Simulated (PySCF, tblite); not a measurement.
# C3H13GeNSi: geometry, infrared bands and NMR shifts

What infrared bands and NMR shifts should C3H13GeNSi (`C[CH2][Ge@H]([NH2])[CH2][SiH3]`) show?

Programs: tblite 0.8.0 and PySCF 2.14.0, with density-fitted response routines of our own. Each step states its level of theory. These are calculated values for one molecule in the gas phase, unless marked as measured. Atoms are numbered from 0 throughout.

## Step 1: Starting geometry

19 atoms, charge 0, multiplicity 1; geometry from: force field or distance geometry start.

Bonds of the start (Å): C0–C1 1.52, C1–Ge2 1.97, Ge2–N3 1.86, Ge2–C4 1.94, C4–Si5 1.87, C0–H6 1.11, C0–H7 1.11, C0–H8 1.11, C1–H9 1.10, C1–H10 1.10, Ge2–H11 1.54, N3–H12 1.03, N3–H13 1.06, C4–H14 1.11, C4–H15 1.11, Si5–H16 1.48, Si5–H17 1.47, Si5–H18 1.47.

## Step 2: Geometry optimisation with GFN2-xTB

The job: settings as JSON, then the geometry in Å.

```
{"job": {"kind": "relax", "xc": "GFN2-xTB", "basis": "xTB"}, "charge": 0, "multiplicity": 1}
C     -1.865100     1.122600    -0.170200
C     -0.966300     0.346000    -1.111000
Ge     0.057500    -1.006800    -0.107600
N     -1.132100    -2.242600     0.607200
C      1.076200    -0.185200     1.331100
Si     2.279300     1.051000     0.611400
H     -1.271500     1.674000     0.584200
H     -2.452100     1.868800    -0.752600
H     -2.574300     0.435800     0.345900
H     -1.574700    -0.169200    -1.872600
H     -0.255600     1.032400    -1.602900
H      1.012800    -1.727200    -1.081000
H     -1.628700    -2.699100    -0.177600
H     -0.542300    -2.990900     1.061300
H      0.388100     0.338900     2.029600
H      1.634800    -0.970500     1.879200
H      3.100100     1.617800     1.704000
H      3.157700     0.374400    -0.358500
H      1.546400     2.139300    -0.044700
```

Run with:

```bash
OMP_NUM_THREADS=1 python probes_run.py task.json out
```

The driver reads the jobs from task.json and runs them one after another.

The program printed:

```text
step      E/eV     max force
  0    -533.41697    1.440
  1    -533.51150    0.517
  2    -533.53666    0.438
  3    -533.55311    0.329
  4    -533.56548    0.238
  5    -533.57307    0.196
  6    -533.58006    0.205
  7    -533.58534    0.166
  8    -533.58982    0.191
  9    -533.59297    0.131
 10    -533.59507    0.094
 11    -533.59653    0.105
 12    -533.59789    0.101
 13    -533.59925    0.092
 14    -533.60044    0.073
 15    -533.60146    0.068
 16    -533.60246    0.083
 17    -533.60359    0.098
 18    -533.60477    0.095
 19    -533.60580    0.073
 20    -533.60663    0.067
 21    -533.60741    0.085
 22    -533.60831    0.111
 23    -533.60942    0.109
 24    -533.61074    0.089
 25    -533.61217    0.108
 26    -533.61368    0.136
 27    -533.61522    0.170
 28    -533.61661    0.147
 29    -533.61767    0.080
 30    -533.61841    0.064
 31    -533.61907    0.086
 32    -533.61977    0.115
 33    -533.62040    0.094
 34    -533.62077    0.045
 35    -533.62095    0.028
 36    -533.62108    0.042
 37    -533.62126    0.059
 38    -533.62150    0.060
 39    -533.62173    0.039
 40    -533.62189    0.036
 41    -533.62199    0.031
 42    -533.62210    0.034
 43    -533.62220    0.030
 44    -533.62228    0.017
 45    -533.62234    0.018
 46    -533.62239    0.024
 47    -533.62246    0.027
 48    -533.62253    0.020
 49    -533.62261    0.022
 50    -533.62268    0.020
 51    -533.62276    0.029
 52    -533.62285    0.031
 53    -533.62295    0.020
 54    -533.62302    0.016
 55    -533.62306    0.016
 56    -533.62311    0.020
 57    -533.62315    0.018
 58    -533.62320    0.015
 59    -533.62324    0.015
 60    -533.62328    0.015
 61    -533.62331    0.012
 62    -533.62333    0.009
```

Hardware: 1 thread of Arm Neoverse N1, shared host.

Along the way: (not every step is listed)

| step | energy from step 0 (eV) | largest force (eV/Å) |
| --- | --- | --- |
| 0 | 0.0000 | 1.4403 |
| 1 | -0.0945 | 0.5172 |
| 2 | -0.1197 | 0.4376 |
| 3 | -0.1361 | 0.3291 |
| 4 | -0.1485 | 0.2378 |
| 5 | -0.1561 | 0.1965 |
| 6 | -0.1631 | 0.2050 |
| 7 | -0.1684 | 0.1656 |
| 8 | -0.1729 | 0.1910 |
| 12 | -0.1809 | 0.1012 |
| 16 | -0.1855 | 0.0827 |
| 20 | -0.1897 | 0.0669 |
| 24 | -0.1938 | 0.0891 |
| 28 | -0.1996 | 0.1474 |
| 32 | -0.2028 | 0.1147 |
| 36 | -0.2041 | 0.0422 |
| 40 | -0.2049 | 0.0365 |
| 44 | -0.2053 | 0.0171 |
| 48 | -0.2056 | 0.0203 |
| 52 | -0.2059 | 0.0307 |
| 56 | -0.2061 | 0.0198 |
| 57 | -0.2062 | 0.0185 |
| 58 | -0.2062 | 0.0147 |
| 59 | -0.2063 | 0.0146 |
| 60 | -0.2063 | 0.0148 |
| 61 | -0.2063 | 0.0122 |
| 62 | -0.2064 | 0.0095 |

Close pairs (by a distance rule), those that changed most:

| bond | before (Å) | after (Å) | change (Å) |
| --- | --- | --- | --- |
| N3–H13 | 1.055 | 1.010 | -0.045 |
| Ge2–C4 | 1.945 | 1.977 | +0.032 |
| C0–H8 | 1.114 | 1.088 | -0.026 |
| C4–Si5 | 1.869 | 1.895 | +0.026 |
| N3–H12 | 1.035 | 1.010 | -0.025 |
| Ge2–N3 | 1.858 | 1.834 | -0.025 |
| C0–H7 | 1.114 | 1.089 | -0.024 |
| C4–H14 | 1.112 | 1.089 | -0.022 |

The next job starts from the end point, and lists it.

## Step 3: Harmonic vibrations with GFN2-xTB

The job: settings as JSON, then the geometry in Å.

```
{"job": {"kind": "ir", "xc": "GFN2-xTB", "basis": "xTB"}, "charge": 0, "multiplicity": 1}
C     -1.915649     1.116308    -0.229239
C     -1.034912     0.305035    -1.167754
Ge     0.082164    -1.016666    -0.192208
N     -1.082932    -2.186342     0.605853
C      1.162262    -0.240385     1.269793
Si     2.373048     1.102665     0.704240
H     -1.303985     1.704120     0.452580
H     -2.559525     1.797522    -0.784368
H     -2.542243     0.453568     0.363910
H     -1.658064    -0.221296    -1.893120
H     -0.386109     0.971259    -1.737545
H      1.010944    -1.723669    -1.193514
H     -1.747060    -2.642959    -0.003260
H     -0.670083    -2.890753     1.200716
H      0.475836     0.163391     2.013267
H      1.715712    -1.040619     1.760504
H      3.120196     1.573672     1.875687
H      3.304766     0.553489    -0.284314
H      1.645832     2.230912     0.113996
```

The program printed:

```text
mode    cm-1     km/mol
  1      40.2      0.07
  2      59.4      0.05
  3      99.8      0.11
  4     102.9      0.32
  5     139.7      0.56
  6     157.0      0.59
  7     179.6      5.79
  8     202.0     28.06
  9     235.8      1.25
 10     274.0      8.56
 11     472.9      0.99
 12     489.1     23.32
 13     514.9    211.82
 14     542.2     24.89
 15     606.7    136.47
 16     616.8     29.35
 17     643.5     85.78
 18     666.3    153.74
 19     707.8     69.95
 20     722.3    105.94
 21     766.9    111.68
 22     773.2    211.76
 23     783.9    217.55
 24     790.7    163.51
 25     804.3    371.26
 26     962.7      9.09
 27     993.2      1.56
 28    1006.4      7.17
 29    1071.7      7.39
 30    1096.9     79.77
 31    1235.7      6.42
 32    1258.8      0.75
 33    1411.9      1.31
 34    1437.1      0.87
 35    1472.2      1.62
 36    1501.8      1.73
 37    1504.1     18.00
 38    1505.9     11.42
 39    1737.7    589.25
 40    2230.3    440.74
 41    2232.7    238.67
 42    2243.3    279.41
 43    2951.9     54.05
 44    2965.6     47.45
 45    2972.1     21.68
 46    2976.9     37.85
 47    3004.1     70.38
 48    3018.3     46.47
 49    3027.0     23.36
 50    3422.9      0.48
 51    3449.4      6.15
```

Which atoms move in the most intense modes:

| cm⁻¹ | km/mol | atoms |
| --- | --- | --- |
| 515 | 211.8 | N3 41 %, H12 17 %, H13 16 % |
| 773 | 211.8 | H12 23 %, H13 23 %, H18 15 %, H17 12 % |
| 784 | 217.6 | H16 52 %, H17 37 % |
| 804 | 371.3 | H16 21 %, Si5 20 %, H18 17 %, H17 13 % |
| 1738 | 589.2 | H11 98 % |
| 2230 | 440.7 | H16 74 %, H18 22 % |
| 2233 | 238.7 | H18 74 %, H16 23 % |
| 2243 | 279.4 | H17 96 % |

## Step 4: Shielding tensors: PBE0/pcSseg-1

The job, as its differences from that of step 3:

```diff
@@ -1,2 +1,2 @@
-{"job": {"kind": "ir", "xc": "GFN2-xTB", "basis": "xTB"}, "charge": 0, "multiplicity": 1}
+{"job": {"kind": "nmr", "xc": "PBE0", "basis": "pcSseg-1"}, "charge": 0, "multiplicity": 1}
 C     -1.915649     1.116308    -0.229239
```

With the program's defaults for keys left out, this is: GIAO PBE0/pcSseg-1 NMR shielding, non-relativistic, gas phase.

The program printed:

```text
coarse grid: 66624 points
cycle   1  E = -2542.4383554281  dE = -5.211e-01  |g| = 1.012e+00  |ddm| = 3.810e+00
cycle   2  E = -2542.3578370649  dE =  8.052e-02  |g| = 1.148e+00  |ddm| = 1.285e+00
cycle   3  E = -2542.5507402362  dE = -1.929e-01  |g| = 1.225e-01  |ddm| = 8.650e-01
cycle   4  E = -2542.5536369156  dE = -2.897e-03  |g| = 5.245e-02  |ddm| = 1.369e-01
cycle   5  E = -2542.5541257230  dE = -4.888e-04  |g| = 7.850e-03  |ddm| = 4.335e-02
cycle   6  E = -2542.5541407056  dE = -1.498e-05  |g| = 2.099e-03  |ddm| = 9.968e-03
cycle   7  E = -2542.5541416684  dE = -9.628e-07  |g| = 5.427e-04  |ddm| = 2.057e-03
final grid: 139416 points
cycle   8  E = -2542.5541836407  dE = -1.116e-07  |g| = 6.461e-04  |ddm| = 2.796e-03
cycle   9  E = -2542.5541835754  dE =  6.527e-08  |g| = 8.513e-04  |ddm| = 1.297e-03
cycle  10  E = -2542.5541837386  dE = -1.632e-07  |g| = 5.899e-05  |ddm| = 7.114e-04
cycle  11  E = -2542.5541837394  dE = -8.399e-10  |g| = 1.548e-05  |ddm| = 7.229e-05
converged SCF energy = -2542.5541837394

GIAO shielding tensors (ppm)
atom      isotropic    diamagn.    paramagn.     s11        s22        s33       span
  0 C      177.679     247.906     -70.226    170.701    175.129    187.207     16.506
  1 C      175.079     251.658     -76.578    169.035    172.718    183.485     14.450
  2 Ge    1329.808    2756.852   -1427.044   1252.927   1328.131   1408.367    155.441
  3 N      261.166     317.620     -56.454    216.488    262.109    304.902     88.414
  4 C      195.932     256.842     -60.910    191.136    195.489    201.170     10.034
  5 Si     426.591     879.535    -452.944    404.288    406.926    468.559     64.271
  6 H       30.737      32.031      -1.294     25.053     31.021     36.137     11.084
  7 H       30.411      28.642       1.769     25.085     27.237     38.910     13.825
  8 H       30.247      30.680      -0.433     24.586     30.150     36.005     11.419
  9 H       30.763      31.685      -0.921     25.831     28.688     37.771     11.940
 10 H       30.794      32.777      -1.983     26.654     28.407     37.321     10.667
 11 H       26.322      30.659      -4.337     19.554     21.471     37.941     18.387
 12 H       32.210      31.674       0.536     23.349     27.881     45.401     22.051
 13 H       32.033      31.521       0.512     23.197     28.420     44.482     21.285
 14 H       31.521      33.090      -1.569     26.313     29.572     38.677     12.365
 15 H       31.705      31.215       0.491     25.435     29.707     39.974     14.540
 16 H       27.550      28.213      -0.663     23.711     24.912     34.027     10.316
 17 H       27.816      29.179      -1.363     24.060     26.046     33.342      9.282
 18 H       27.833      29.772      -1.939     23.384     27.637     32.479      9.095
```

It took 63 s on 1 thread of Arm Neoverse N1, shared host; peak memory 0.83 GiB.

Shifts follow as δ = σ(reference) − σ, with reference shieldings (ppm) from runs at the same level and on the same kind of geometry: 1H TMS 31.72, 13C TMS 186.9, 29Si TMS 349.2, 15N NH3 267.7, 73Ge GeMe4 1331. The references are single molecules in the gas phase, so shifts against H2O, NH3, PH3, H3PO4 or CFCl3 are not on the usual liquid scales and can be off by tens of ppm. Atoms listed in one row are averaged.

| atoms | environment | σ (ppm) | δ (ppm) |
| --- | --- | --- | --- |
| C1 | sp3 CH2 bonded to Ge | 175.1 | 11.8 |
| C0 | methyl carbon | 177.7 | 9.2 |
| C4 | sp3 CH2 bonded to Ge and Si | 195.9 | -9.0 |
| H11 | hydrogen on a germanium bonded to 2 C, N | 26.32 | 5.39 |
| H16, H17, H18 | hydrogen on a silicon bonded to C | 27.73 | 3.98 |
| H6, H7, H8 | hydrogen on a methyl carbon | 30.46 | 1.25 |
| H9 | hydrogen on an sp3 CH2 bonded to Ge | 30.76 | 0.95 |
| H10 | hydrogen on an sp3 CH2 bonded to Ge | 30.79 | 0.92 |
| H14 | hydrogen on an sp3 CH2 bonded to Ge and Si | 31.52 | 0.20 |
| H15 | hydrogen on an sp3 CH2 bonded to Ge and Si | 31.71 | 0.01 |
| H12, H13 | hydrogen on a nitrogen bonded to Ge | 32.12 | -0.40 |
| Ge2 | germanium bonded to 2 C, N, H | 1330 | 1 |
| N3 | nitrogen bonded to Ge, 2 H | 261.2 | 6.6 |
| Si5 | silicon bonded to C, 3 H | 426.6 | -77.4 |

Charges from the same density, by scheme (e):

| atoms | Mulliken | IAO | Hirshfeld | ESP fit |
| --- | --- | --- | --- | --- |
| C0 | -0.27 | -0.41 | -0.12 | -0.07 |
| C1 | -0.53 | -0.50 | -0.15 | 0.02 |
| Ge2 | 0.76 | 0.89 | 0.41 | 0.60 |
| N3 | -0.68 | -0.81 | -0.33 | -1.04 |
| C4 | -0.80 | -0.80 | -0.24 | -0.34 |
| Si5 | 0.50 | 0.60 | 0.31 | 0.33 |

Mayer bond orders: C0–C1 1.03, C1–Ge2 0.95, Ge2–N3 0.91, Ge2–C4 0.94, C4–Si5 0.91.

## Step 5: Results

| quantity | value |
| --- | --- |
| strongest single infrared mode (GFN2-xTB) | 1738 cm⁻¹, 589 km/mol |
| zero-point energy (GFN2-xTB) | 91.6 kcal/mol |
| 13C shifts against TMS (PBE0/pcSseg-1) | 11.8, 9.2, -9.0 ppm |
| 1H shifts against TMS (PBE0/pcSseg-1, means over atoms taken as alike) | 5.39, 3.98, 1.25, 0.95, 0.92, 0.20, 0.01, -0.40 ppm |
| 73Ge shifts against GeMe4 (PBE0/pcSseg-1) | 1 ppm |
| 15N shifts against NH3 (PBE0/pcSseg-1) | 6.6 ppm |
| 29Si shifts against TMS (PBE0/pcSseg-1) | -77.4 ppm |

In words: Over 62 steps the energy fell by 0.206 eV; of the close pairs, N3–H13 changed most, 1.055 to 1.010 Å. No mode is imaginary among the 51: a minimum at this level. The strongest single mode, at 1738 cm⁻¹, moves mainly H11. Unscaled tight-binding wavenumbers are off by several per cent, some by more. Its intensities can rank the bands wrongly. At PBE0/pcSseg-1: The largest span, 155 ppm, is at Ge2, where the paramagnetic term is -1427 ppm. Spin-orbit coupling is left out, which matters for shieldings and couplings at and beside the heavy atoms.
